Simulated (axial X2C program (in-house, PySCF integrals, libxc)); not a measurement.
# AtH⁺: bond curves with and without spin–orbit coupling

Aim: find the lowest determinant of AtH⁺, scan the bond at several levels and fit the constants, once spin-free and once with spin–orbit coupling.

Method: all-electron X2C, At dyall-cv3z, H dyall-v3z; program: an in-house X2C program for linear molecules on PySCF integrals.

All values are calculated.

## (1) Set-up

Input file task.json:

```json
{
 "zs": [
  85,
  1
 ],
 "q": 1,
 "bas": [
  "dyall-cv3z",
  "dyall-v3z"
 ],
 "levels": [
  "PBE0",
  "HF",
  "B3LYP"
 ],
 "cc": true,
 "r0": 1.79,
 "thr": -1.0,
 "nmax": 90,
 "npts": 10,
 "nst": 2,
 "ntry": 6
}
```

Keys: zs atomic numbers; q charge; bas basis sets; levels methods (HF also brings MP2); cc coupled cluster on or off; r0 starting distance in Å; thr threshold in hartree for freezing inner shells (an s shell follows its p shell); nmax most natural virtual spinors; npts points asked for on the curve; nst determinants followed; ntry starts of the search.

Launch:

```
$ python so2c.py task.json out
```

Spin-free means the one-electron spin-free X2C Hamiltonian; two-component (2c) means X2C with spin–orbit coupling and atomic mean-field two-electron Coulomb and Gaunt terms. Basis: At dyall-cv3z contracted to [12s14p10d5f1g], H dyall-v3z contracted to [6s2p1d]; Gaussian nuclei, density fitting. Masses: At 209.987 u, H 1.008 u.

Notation: σ, π±, δ± give the projection m of an orbital's angular momentum (0, ±1, ±2), α and β its spin, Λ and M_S the sums; ω is the projection of a spinor's total angular momentum and Ω the sum. Logs are in hartree.

The results follow Hamiltonian by Hamiltonian and level by level.

## (2) Which state to follow

Determinants are compared with PBE0 at 1.790 Å.

Spin-free determinants:

| ΔE (eV) | state | open shells |
| --- | --- | --- |
| 0.00 | M_S = 1/2, Λ = 1 | beyond closed shells: π+α, π+β, π-α |
| 3.36 | M_S = 1/2, Λ = 0 | beyond closed shells: σα |
| 4.39 | M_S = 3/2, Λ = 0 | beyond closed shells: σα, π+α, π-α |
| 4.74 | M_S = 1/2, Λ = 0 | beyond closed shells: σβ, π+α, π-α |
| 5.59 | M_S = 1/2, Λ = 0 | beyond closed shells: σα, π+β, π-α |
| 5.59 | M_S = 1/2, Λ = 2 | beyond closed shells: σα, π+α, π+β |

Two-component determinants:

| ΔE (eV) | state | open shells |
| --- | --- | --- |
| 0.00 | Ω = 3/2 | excess of +ω over −ω: ω = 3/2 |
| 1.76 | Ω = 1/2 | excess of +ω over −ω: ω = 1/2 |
| 4.69 | Ω = 1/2 | excess of +ω over −ω: ω = 1/2 |
| 5.13 | Ω = 1/2 | excess of +ω over −ω: 2 × ω = -1/2, ω = 3/2 |
| 5.33 | Ω = 5/2 | excess of +ω over −ω: 2 × ω = 1/2, ω = 3/2 |

## (3) PBE0, spin-free

State followed: M_S = 1/2, Λ = 1 (beyond closed shells: π+α, π+β, π-α). The scan is laid around 1.747 Å, a first estimate of the minimum, and this SCF restarts from the orbitals of the search.

The SCF at the reference distance of 1.747 Å:

```text
spin-free X2C-1e  PBE0
basis functions 165  fitting functions 914  grid points 5073
iter        total energy     max residual
   1     -22873.581006059     8.34e+00
   2     -22873.904972010     4.05e-03
   3     -22873.905071833     5.06e-03
   4     -22873.905344964     3.60e-04
   5     -22873.905346584     2.29e-04
   6     -22873.905347174     1.08e-04
   7     -22873.905347389     1.65e-05
   8     -22873.905347392     9.49e-06
   9     -22873.905347393     4.47e-06
converged
one-electron -31244.55067140  Coulomb 8765.93790703  exact exchange -103.70282086  xc functional -317.33679303  nuclear repulsion 25.74703087
```

Along the bond, energies from the lowest point:

```csv
R (Å),E (eV),μ (D),HOMO (eV),LUMO (eV),iterations
1.520,0.4218,0.67,-14.95,-12.76,9
1.590,0.1549,0.70,-14.91,-12.72,8
1.642,0.0466,0.74,-14.88,-12.69,8
1.695,0.0000,0.78,-14.85,-12.66,9
1.747,0.0028,0.84,-14.82,-12.63,9
1.808,0.0552,0.91,-14.78,-12.60,10
1.869,0.1484,1.00,-14.75,-12.56,10
1.948,0.3114,1.12,-14.70,-12.52,10
2.044,0.5545,1.29,-14.64,-12.46,10
2.184,0.9511,1.57,-14.55,-12.37,10
```

Dipoles are positive if H is the positive end and refer to the centre of mass.

Outer orbitals at the reference distance:

```tsv
symmetry	occupied	ε (eV)	atomic character
σα	yes	-29.95	85% At s, 10% H s, 5% H p
σβ	yes	-28.98	84% At s, 10% H s, 5% H p
σα	yes	-18.46	57% At p, 36% H s, 4% At s
σβ	yes	-18.28	54% At p, 38% H s, 5% At s
π-α	yes	-15.76	98% At p
π+α	yes	-15.76	98% At p
π+β	yes	-14.82	98% At p, 2% H p
π-β	no	-12.63	97% At p, 2% H p
σα	no	-8.03	35% H s, 27% At p, 19% At d
σβ	no	-7.86	33% H s, 29% At p, 18% At d
σα	no	-3.73	44% H s, 40% At s, 14% At d
```

PBE0 fields in the half plane through the axis: z from -2.4 to 3.9 Å across, distance from the axis 0.15 to 2.25 Å upwards; At lies at z = 0 and H at z = 1.747 Å; the ELF is damped to zero where the density is low.

log10 density (e/bohr³). Ten even steps from '0' (-6.29 ) to '9' (1.99 ):
```
1223333444333322211000
2233344444444333221100
2334445555544433322110
2334455555555444332211
3344556666655554433221
3345566676665555443221
3445567787766665543321
3445667898766666543321
```

ELF. Ten even steps from ' ' (0.00 ) to '@' (1.00 ):
```
          ..::----::..                      
        ::--++++++++--::                    
      ..--++**####**++--....                
    ..::++**########**==--::::::..          
    ..--******++++++++++==++**##**--        
    ::==****==--------==**%%@@@@@@##..      
    ::==**==--******----##@@@@@@@@@@==      
    ::++++==++--++--++--%%@@@@@@@@@@++      
```

Re = 1.717 Å, ωe = 2101 cm⁻¹, ωexe = 31.6 cm⁻¹, Be = 5.701 cm⁻¹, De = 2.96 eV, μ = 0.81 D.

## (4) HF, spin-free

Output at 1.747 Å:

```text
spin-free X2C-1e  HF
basis functions 165  fitting functions 914  grid points 5073
iter        total energy     max residual
   1     -22867.677016957     7.05e-01
   2     -22867.705722639     7.78e-03
   3     -22867.706163371     4.32e-03
   4     -22867.706215147     1.14e-03
   5     -22867.706229062     6.31e-04
   6     -22867.706234590     4.13e-04
   7     -22867.706237913     2.82e-04
   8     -22867.706241205     1.29e-04
   9     -22867.706242179     2.18e-05
  10     -22867.706242217     7.93e-06
  11     -22867.706242219     1.23e-06
converged
one-electron -31244.14210410  Coulomb 8765.60461563  exact exchange -414.91578462  xc functional 0.00000000  nuclear repulsion 25.74703087
```

Re = 1.699 Å, ωe = 2204 cm⁻¹, Be = 5.821 cm⁻¹, De = 1.72 eV, μ = 0.83 D.

## (5) B3LYP, spin-free

Output at 1.747 Å:

```text
spin-free X2C-1e  B3LYP
basis functions 165  fitting functions 914  grid points 5073
iter        total energy     max residual
   1     -22874.439425687     1.46e-01
   2     -22874.440383363     2.30e-03
   3     -22874.440378283     2.33e-03
   4     -22874.440430826     4.05e-04
   5     -22874.440431774     1.03e-04
   6     -22874.440431951     5.83e-05
   7     -22874.440431984     2.35e-05
   8     -22874.440431992     7.75e-06
   9     -22874.440431993     1.70e-06
converged
one-electron -31244.07443349  Coulomb 8765.44982034  exact exchange -82.95808395  xc functional -338.60476576  nuclear repulsion 25.74703087
```

Re = 1.724 Å, ωe = 2063 cm⁻¹, ωexe = 32.2 cm⁻¹, Be = 5.655 cm⁻¹, De = 3.09 eV, μ = 0.77 D.

## (6) Correlated methods, spin-free

Correlated methods: 7 electrons correlated (frozen shells, counted by type: At 5 s, 4 p, 3 d, 1 f; H none), 165 virtual spinors in MP2, 75 natural virtuals in coupled cluster.

Output of the correlated part at 1.747 Å:

```text
correlated 7  virtual 165  natural virtual 75  E(MP2) -0.114026350  MP2 remainder -0.002685651
iter   CCSD correlation   residual
   1     -0.125786267   8.65e-02
   2     -0.130847248   3.14e-02
   3     -0.131048459   7.53e-03
   4     -0.131122554   2.96e-03
   5     -0.131124839   1.30e-03
   6     -0.131126489   4.17e-04
   7     -0.131127590   9.70e-05
   8     -0.131127037   2.53e-05
   9     -0.131126994   7.94e-06
  10     -0.131127023   2.74e-06
  11     -0.131127048   9.39e-07
  12     -0.131127048   2.69e-07
(T) -0.003723561  T1 0.0118  D1 0.0198  max T2 0.123
```

T1 in the output is the amplitude norm over the root of the electron number; divide by √2 for the Lee–Taylor value.

MP2: Re = 1.708 Å, ωe = 2170 cm⁻¹, Be = 5.764 cm⁻¹, De = 2.70 eV.

CCSD: Re = 1.718 Å, ωe = 2090 cm⁻¹, Be = 5.695 cm⁻¹, De = 2.84 eV. T1 at Re = 0.008 (Lee–Taylor, the printed value over √2).

CCSD(T): Re = 1.720 Å, ωe = 2074 cm⁻¹, Be = 5.678 cm⁻¹, De = 2.88 eV. T1 at Re = 0.008 (Lee–Taylor, the printed value over √2).

## (7) The spin-free curves together

Energy (eV) of the followed determinant, spin-free, from each level's lowest point:

```csv
R (Å),PBE0,HF,MP2,CCSD,CCSD(T),B3LYP
1.520,0.422,0.379,0.402,n/a,n/a,0.443
1.590,0.155,0.126,0.141,0.156,0.160,0.169
1.642,0.047,0.032,0.039,0.047,0.049,0.055
1.695,0.000,0.000,0.000,0.000,0.000,0.003
1.747,0.003,0.019,0.011,0.002,0.000,0.000
1.808,0.055,0.091,0.075,0.053,0.048,0.045
1.869,0.148,0.204,0.182,0.144,0.136,0.131
1.948,0.311,0.390,0.376,n/a,n/a,0.284
2.044,0.554,0.638,0.718,n/a,n/a,0.515
2.184,0.951,0.951,1.263,n/a,n/a,0.894
```

## (8) PBE0, 2c

State followed: Ω = 3/2 (excess of +ω over −ω: ω = 3/2). The scan is laid around 1.747 Å, a first estimate of the minimum, and this SCF restarts from the orbitals of the search.

Output at 1.747 Å:

```text
two-component X2C + atomic mean field  PBE0
basis functions 165  fitting functions 914  grid points 5073
iter        total energy     max residual
   1     -22884.638008003     8.36e+00
   2     -22884.971439580     4.10e-03
   3     -22884.971553293     5.19e-03
   4     -22884.971826885     3.76e-04
   5     -22884.971828515     2.18e-04
   6     -22884.971829033     1.09e-04
   7     -22884.971829261     1.03e-05
   8     -22884.971829262     6.56e-06
converged
one-electron -31231.58179686  Coulomb 8765.05170411  exact exchange -103.71937603  xc functional -317.49872052  nuclear repulsion 25.74703087  atomic mean-field constant -22.97067083
```

Along the bond, energies from the lowest point:

```csv
R (Å),E (eV),μ (D),HOMO (eV),LUMO (eV),iterations
1.520,0.5124,0.52,-14.74,-11.72,9
1.590,0.2182,0.52,-14.71,-11.68,8
1.642,0.0885,0.53,-14.68,-11.66,8
1.695,0.0197,0.55,-14.66,-11.63,8
1.747,0.0000,0.57,-14.63,-11.61,8
1.808,0.0258,0.60,-14.61,-11.58,9
1.869,0.0924,0.64,-14.58,-11.55,10
1.948,0.2217,0.71,-14.55,-11.52,11
2.044,0.4250,0.81,-14.52,-11.48,11
2.184,0.7688,0.98,-14.47,-11.42,12
```

Dipoles are positive if H is the positive end and refer to the centre of mass.

Outer spinors at the reference distance:

```json
{"ω": "1/2", "occupied": "yes", "ε (eV)": "-29.70", "atomic character": "85% At s, 10% H s, 5% H p", "λ mixture": "100% σ"}
{"ω": "-1/2", "occupied": "yes", "ε (eV)": "-28.80", "atomic character": "84% At s, 10% H s, 5% H p", "λ mixture": "100% σ"}
{"ω": "-1/2", "occupied": "yes", "ε (eV)": "-18.93", "atomic character": "72% At p, 22% H s, 3% At s", "λ mixture": "70% σ, 30% π"}
{"ω": "1/2", "occupied": "yes", "ε (eV)": "-18.91", "atomic character": "68% At p, 26% H s, 3% At s", "λ mixture": "83% σ, 17% π"}
{"ω": "-1/2", "occupied": "yes", "ε (eV)": "-16.20", "atomic character": "79% At p, 17% H s", "λ mixture": "68% π, 32% σ"}
{"ω": "1/2", "occupied": "yes", "ε (eV)": "-15.53", "atomic character": "84% At p, 12% H s", "λ mixture": "80% π, 20% σ"}
{"ω": "3/2", "occupied": "yes", "ε (eV)": "-14.63", "atomic character": "98% At p, 2% H p", "λ mixture": "100% π"}
{"ω": "-3/2", "occupied": "no", "ε (eV)": "-11.61", "atomic character": "97% At p, 2% H p", "λ mixture": "100% π"}
{"ω": "1/2", "occupied": "no", "ε (eV)": "-7.81", "atomic character": "34% H s, 30% At p, 18% At d", "λ mixture": "97% σ, 3% π"}
{"ω": "-1/2", "occupied": "no", "ε (eV)": "-7.64", "atomic character": "32% H s, 31% At p, 18% At d", "λ mixture": "97% σ, 3% π"}
{"ω": "1/2", "occupied": "no", "ε (eV)": "-3.69", "atomic character": "44% H s, 40% At s, 14% At d", "λ mixture": "100% σ"}
```

PBE0 fields in the half plane through the axis: z from -2.4 to 3.9 Å across, distance from the axis 0.15 to 2.25 Å upwards; At lies at z = 0 and H at z = 1.747 Å; the ELF is damped to zero where the density is low.

log10 density (e/bohr³). Ten even steps from '0' (-6.15 ) to '9' (1.99 ):
```
1222333333333322211000
1223344444443332221100
2233444555444433322110
2334455555554444332211
2344556666555544433221
3344566676665555443221
3345567787766665543321
3345567898766666543321
```

ELF. Ten even steps from '0' (0.00 ) to '9' (1.00 ):
```
0000012222100000000000
0000134554310000000000
0001356776531100000000
0012567777642233200000
0013566655544577630000
0024664333346899972000
0024644666337999995000
0025545353538999996000
```

Re = 1.745 Å, ωe = 1969 cm⁻¹, ωexe = 31.6 cm⁻¹, Be = 5.518 cm⁻¹, De = 2.47 eV, μ = 0.57 D.

## (9) HF, 2c

The SCF at the reference distance of 1.747 Å:

```text
two-component X2C + atomic mean field  HF
basis functions 165  fitting functions 914  grid points 5073
iter        total energy     max residual
   1     -22878.631236815     9.35e-01
   2     -22878.659818467     8.40e-03
   3     -22878.660247082     4.23e-03
   4     -22878.660294681     1.20e-03
   5     -22878.660305748     4.09e-04
   6     -22878.660308301     2.30e-04
   7     -22878.660309144     1.47e-04
   8     -22878.660309765     9.27e-05
   9     -22878.660310193     4.28e-05
  10     -22878.660310356     1.76e-05
  11     -22878.660310394     1.11e-05
  12     -22878.660310401     2.91e-06
  13     -22878.660310402     6.02e-07
converged
one-electron -31231.16314872  Coulomb 8764.70501893  exact exchange -414.97854065  xc functional 0.00000000  nuclear repulsion 25.74703087  atomic mean-field constant -22.97067083
```

Re = 1.723 Å, ωe = 2084 cm⁻¹, Be = 5.659 cm⁻¹, De = 1.24 eV, μ = 0.56 D.

## (10) B3LYP, 2c

The SCF at the reference distance of 1.747 Å:

```text
two-component X2C + atomic mean field  B3LYP
basis functions 165  fitting functions 914  grid points 5073
iter        total energy     max residual
   1     -22885.524517809     1.44e-01
   2     -22885.525459695     2.33e-03
   3     -22885.525454266     2.31e-03
   4     -22885.525508540     4.22e-04
   5     -22885.525509541     1.02e-04
   6     -22885.525509706     4.93e-05
   7     -22885.525509732     1.62e-05
   8     -22885.525509736     6.39e-06
   9     -22885.525509736     2.09e-06
converged
one-electron -31231.10601847  Coulomb 8764.56465850  exact exchange -82.97147097  xc functional -338.78903883  nuclear repulsion 25.74703087  atomic mean-field constant -22.97067083
```

Re = 1.755 Å, ωe = 1923 cm⁻¹, ωexe = 32.3 cm⁻¹, Be = 5.458 cm⁻¹, De = 2.50 eV, μ = 0.53 D.

## (11) Correlated methods, 2c

Correlated methods: 7 electrons correlated (frozen shells, counted by type: At 5 s, 4 p, 3 d, 1 f; H none), 165 virtual spinors in MP2, 75 natural virtuals in coupled cluster.

Output of the correlated part at 1.747 Å:

```text
correlated 7  virtual 165  natural virtual 75  E(MP2) -0.110522965  MP2 remainder -0.002756532
iter   CCSD correlation   residual
   1     -0.121926724   8.40e-02
   2     -0.126776594   3.02e-02
   3     -0.126946886   6.81e-03
   4     -0.127001771   2.12e-03
   5     -0.126998149   6.74e-04
   6     -0.126998841   2.30e-04
   7     -0.126999632   7.57e-05
   8     -0.126999305   2.27e-05
   9     -0.126999303   8.12e-06
(T) -0.003356661  T1 0.0107  D1 0.0175  max T2 0.073
```

MP2: No constants are quoted: fits of two degrees disagree.

CCSD: Re = 1.745 Å, ωe = 1957 cm⁻¹, ωexe = 32.1 cm⁻¹, Be = 5.521 cm⁻¹, De = 2.33 eV. T1 at Re = 0.008 (Lee–Taylor, the printed value over √2).

CCSD(T): Re = 1.748 Å, ωe = 1940 cm⁻¹, ωexe = 32.8 cm⁻¹, Be = 5.504 cm⁻¹, De = 2.37 eV. T1 at Re = 0.008 (Lee–Taylor, the printed value over √2).

## (12) A higher determinant, 2c

State: Ω = 1/2 (excess of +ω over −ω: ω = 1/2).

Output at the reference distance:

```text
two-component X2C + atomic mean field  PBE0
basis functions 165  fitting functions 914  grid points 5073
iter        total energy     max residual
   1     -22884.579752126     8.75e+00
   2     -22884.906147400     4.15e-03
   3     -22884.906251058     5.00e-03
   4     -22884.906554238     4.29e-04
   5     -22884.906557644     2.64e-04
   6     -22884.906558964     1.80e-04
   7     -22884.906559493     8.51e-05
   8     -22884.906559771     2.22e-05
   9     -22884.906559785     6.32e-06
  10     -22884.906559785     5.20e-07
converged
one-electron -31230.86103516  Coulomb 8764.37289455  exact exchange -103.71350222  xc functional -317.48127700  nuclear repulsion 25.74703087  atomic mean-field constant -22.97067083
```

```csv
R (Å),E above the lowest PBE0 point (eV)
1.520,2.302
1.590,2.011
1.642,1.880
1.695,1.806
1.747,1.776
1.808,1.784
1.869,1.824
1.948,1.905
2.044,2.024
```

Re = 1.765 Å, ωe = 1738 cm⁻¹, ωexe = 72.4 cm⁻¹, Be = 5.393 cm⁻¹, μ = 1.07 D. Te = 1.77 eV.

## (13) The 2c curves together

Energy (eV) of the followed determinant, 2c, from each level's lowest point:

```csv
R (Å),PBE0,HF,MP2,CCSD,CCSD(T),B3LYP
1.520,0.512,0.449,0.476,n/a,n/a,0.540
1.590,0.218,0.171,0.190,0.216,0.222,0.238
1.642,0.088,0.055,0.069,0.087,0.091,0.102
1.695,0.020,0.002,0.010,0.019,0.021,0.027
1.747,0.000,0.000,0.000,0.000,0.000,0.000
1.808,0.026,0.047,0.038,0.026,0.023,0.018
1.869,0.092,0.137,0.119,0.091,0.086,0.076
1.948,0.222,0.295,0.279,0.219,0.210,0.194
2.044,0.425,0.506,0.630,n/a,n/a,0.383
2.184,0.769,0.744,1.123,n/a,n/a,0.706
```

The whole job took 73 s on 1 thread of Arm Neoverse V1, shared host.

## (14) Results

Lowest determinant that the search found at its distance, spin-free: M_S = 1/2, Λ = 1 (beyond closed shells: π+α, π+β, π-α).

Lowest determinant that the search found at its distance, 2c: Ω = 3/2 (excess of +ω over −ω: ω = 3/2).

```tsv
Hamiltonian	level	Re (Å)	ωe (cm⁻¹)	De (eV)	μ (D)
spin-free	PBE0	1.717	2101	2.96	0.81
spin-free	HF	1.699	2204	1.72	0.83
spin-free	MP2	1.708	2170	2.70	n/a
spin-free	CCSD	1.718	2090	2.84	n/a
spin-free	CCSD(T)	1.720	2074	2.88	n/a
spin-free	B3LYP	1.724	2063	3.09	0.77
2c	PBE0	1.745	1969	2.47	0.57
2c	HF	1.723	2084	1.24	0.56
2c	CCSD	1.745	1957	2.33	n/a
2c	CCSD(T)	1.748	1940	2.37	n/a
2c	B3LYP	1.755	1923	2.50	0.53
```

Dipoles are positive if H is the positive end and refer to the centre of mass. No constants: 2c MP2 (fits of two degrees disagree).

Time per point (s) on 1 thread of Arm Neoverse V1, shared host (2c runs; CCSD comes with the CCSD(T) run); the times are rough: PBE0 0.52, HF 0.51, CCSD(T) 1.6, B3LYP 0.53.

What this shows: At CCSD(T), going from spin-free to two-component changes Re by +27 mÅ, ωe by -6.5 %; at least one of these shifts is too large to ignore. De moves by -0.51 eV; both De rest on single-determinant atoms, which can miss part of an open shell's spin–orbit lowering.

De refers to At+ + H, each in the lowest determinant found, which need not be this curve's own limit. Each curve is one determinant whose occupation by symmetry is held fixed; it was picked as the lowest of a PBE0 search that is not exhaustive. De is counted from the lowest determinant-based energies of the atoms at the same level, without counterpoise correction. Density functionals use the spin component along the axis (collinear). Coupled cluster ran in a truncated set of natural virtual spinors; the MP2 energy of the rest was added. The spin-free determinant is spin-contaminated at some levels, which hurts MP2 most. With the outer-core shells frozen, correlated bond lengths of heavy atoms tend to come out a few hundredths of an ångström too long.
